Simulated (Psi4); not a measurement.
# CHAlFO+ (SMILES [O+]#[C][AlH][F]): MN15/cc-pV(T+d)Z (sweep point 4)

Aim: the vertical ionisation energy of CHAlFO+ at MN15/cc-pV(T+d)Z (sweep point 4), from 2 runs. 

The calculation is run with Psi4 1.11.

## Step 1: The system as given

CHAlFO+: 5 atoms, total charge +1, spin state singlet. As SMILES, `[O+]#[C][AlH][F]`. The shape comes from GFN2-xTB, which is rough for such elements, and wasn't checked as a minimum.

Bond lengths: O1–C2 1.103 Å, C2–Al3 2.205 Å, Al3–F4 1.616 Å, Al3–H5 1.492 Å. Angles: O1–C2–Al3 171.0°, C2–Al3–F4 96.6°, C2–Al3–H5 117.4°, F4–Al3–H5 146.0°.

## Step 2: The energy at MN15/cc-pV(T+d)Z (sweep point 4)

chalfo.dat

```
memory 1600 mb

molecule m {
  1 1
  O      0.875470    -1.765280     1.316800
  C      0.590070    -0.886690     0.714870
  Al    -0.292060     0.719910    -0.510680
  F     -1.742320     0.033220    -0.702740
  H      0.568840     1.898850    -0.818240
  symmetry c1
}

set {
  reference rks
  puream true
  scf_type pk
  dft_radial_points 99
  dft_spherical_points 590
}

energy("mn15/cc-pV(T+d)Z")
print_variables()
```

Run with:

```bash
psi4 chalfo.dat chalfo.out -n 1
```

chalfo.out:

```text
[...]
  Running in c1 symmetry.
[...]
  Nuclear repulsion =  125.006586218126358
[...]
  Multiplicity = 1
[...]
  Nalpha       = 18
  Nbeta        = 18
[...]
    Number of basis functions: 143
[...]
   @RKS iter   1:  -455.63137261885748   -5.27398e-01   4.38367e-03 ADIIS/DIIS
[...]
   @RKS iter   8:  -455.75569170163931   -5.09813e-08   4.68054e-07 DIIS
[...]
    Orbital Energies [Eh]
    ---------------------
    Doubly Occupied:
       1A    -55.592289     2A    -24.479483     3A    -19.195882
       4A    -10.441454     5A     -4.350794     6A     -3.042590
       7A     -3.038786     8A     -3.031197     9A     -1.472365
      10A     -1.408831    11A     -0.876363    12A     -0.790897
      13A     -0.787650    14A     -0.783890    15A     -0.727219
      16A     -0.689711    17A     -0.685994    18A     -0.629987
[...]
  @RKS Final Energy:  -455.75569170163931
   => Energetics <=
    Nuclear Repulsion Energy =            125.0065862181263583
    One-Electron Energy =                -870.8393365335568888
    Two-Electron Energy =                 314.6321026093097544
    DFT Exchange-Correlation Energy =     -24.5550439955185276
    Empirical Dispersion Energy =           0.0000000000000000
    VV10 Nonlocal Energy =                  0.0000000000000000
    Total Energy =                       -455.7556917016393072
[...]
 Multipole Moments:
 ------------------------------------------------------------------------------------
     Multipole            Electronic (a.u.)      Nuclear  (a.u.)        Total (a.u.)
 ------------------------------------------------------------------------------------
 L = 1.  Multiply by 2.5417464519 to convert [e a0] to [Debye]
 Dipole X            :         -1.0333367            2.2126737            1.1793369
 Dipole Y            :         -0.1129544            0.8632822            0.7503278
 Dipole Z            :         -0.3493476            0.3966774            0.0473298
 Magnitude           :                                                    1.3985949
[...]
```

Wall time 38 s (1 thread of Intel Xeon Platinum 8488C (Sapphire Rapids), shared host); peak memory 1.3 GiB.

## Step 3: Doublet [CHAlFO]2+ at the same level

chalfo.dat

```
memory 1.6 GB

molecule m {
  2 2
  O      0.875470    -1.765280     1.316800
  C      0.590070    -0.886690     0.714870
  Al    -0.292060     0.719910    -0.510680
  F     -1.742320     0.033220    -0.702740
  H      0.568840     1.898850    -0.818240
  symmetry c1
}

set globals {
  basis cc-pV(T+d)Z
  reference uks
  puream true
  scf_type pk
  dft_radial_points 99
  dft_spherical_points 590
  maxiter 150
}

energy('mn15')
print_variables()
```

Run with:

```bash
psi4 chalfo.dat chalfo.out -n 1
```

chalfo.out:

```text
[...]
  Running in c1 symmetry.
[...]
  Nuclear repulsion =  125.006586218126358
[...]
  Multiplicity = 2
[...]
  Nalpha       = 18
  Nbeta        = 17
[...]
    Number of basis functions: 143
[...]
   @UKS iter   1:  -454.87578102252087    2.28193e-01   4.54933e-03 ADIIS/DIIS
[...]
   @UKS iter  11:  -455.04066288819899   -6.63184e-08   3.46317e-07 DIIS
[...]
   @S^2 Observed:                7.626704387E-01
[...]
    Orbital Energies [Eh]
    ---------------------
    Alpha Occupied:
       1A    -55.922922     2A    -24.782616     3A    -19.404636
       4A    -10.667540     5A     -4.676168     6A     -3.366632
       7A     -3.362910     8A     -3.360814     9A     -1.696740
      10A     -1.671986    11A     -1.088727    12A     -1.044016
      13A     -1.001697    14A     -0.999330    15A     -0.984008
      16A     -0.980624    17A     -0.967501    18A     -0.958831
    Alpha Virtual:
      19A     -0.523781    20A     -0.489093    21A     -0.477996
      22A     -0.432786    23A     -0.422856    24A     -0.259806
      25A     -0.230031    26A     -0.227773    27A     -0.214278
[...]
  @UKS Final Energy:  -455.04066288819899
   => Energetics <=
    Nuclear Repulsion Energy =            125.0065862181263583
    One-Electron Energy =                -860.8934046734827916
    Two-Electron Energy =                 305.1791195770746867
    DFT Exchange-Correlation Energy =     -24.3329640099172728
    Empirical Dispersion Energy =           0.0000000000000000
    VV10 Nonlocal Energy =                  0.0000000000000000
    Total Energy =                       -455.0406628881989946
[...]
 Multipole Moments:
 ------------------------------------------------------------------------------------
     Multipole            Electronic (a.u.)      Nuclear  (a.u.)        Total (a.u.)
 ------------------------------------------------------------------------------------
 L = 1.  Multiply by 2.5417464519 to convert [e a0] to [Debye]
 Dipole X            :         -0.6365673            2.2126737            1.5761064
 Dipole Y            :          1.7203220            0.8632822            2.5836042
 Dipole Z            :         -1.1999460            0.3966774           -0.8032686
 Magnitude           :                                                    3.1311918
[...]
```

It took 64 s on 1 thread of Intel Xeon Platinum 8488C (Sapphire Rapids), shared host; peak memory 1.3 GiB.

## Step 4: What came out

At MN15/cc-pV(T+d)Z (sweep point 4):

```
                                              quantity          value
                         singlet CHAlFO+: total energy  -455.75569 Eh
                          singlet CHAlFO+: HOMO energy      -17.14 eV
                          singlet CHAlFO+: LUMO energy       -8.03 eV
                        singlet CHAlFO+: HOMO–LUMO gap        9.12 eV
                      doublet [CHAlFO]2+: total energy  -455.04066 Eh
doublet [CHAlFO]2+: HOMO energy (highest over α and β)      -25.17 eV
 doublet [CHAlFO]2+: LUMO energy (lowest over α and β)      -21.56 eV
                              doublet [CHAlFO]2+: ⟨S²⟩          0.763
  vertical ionisation energy (to the doublet dication)      19.457 eV
```

In words: The vertical ionisation energy comes to 19.46 eV (1877 kJ/mol). The negative HOMO energy of the first species, 17.14 eV, lies 2.31 eV below that difference.
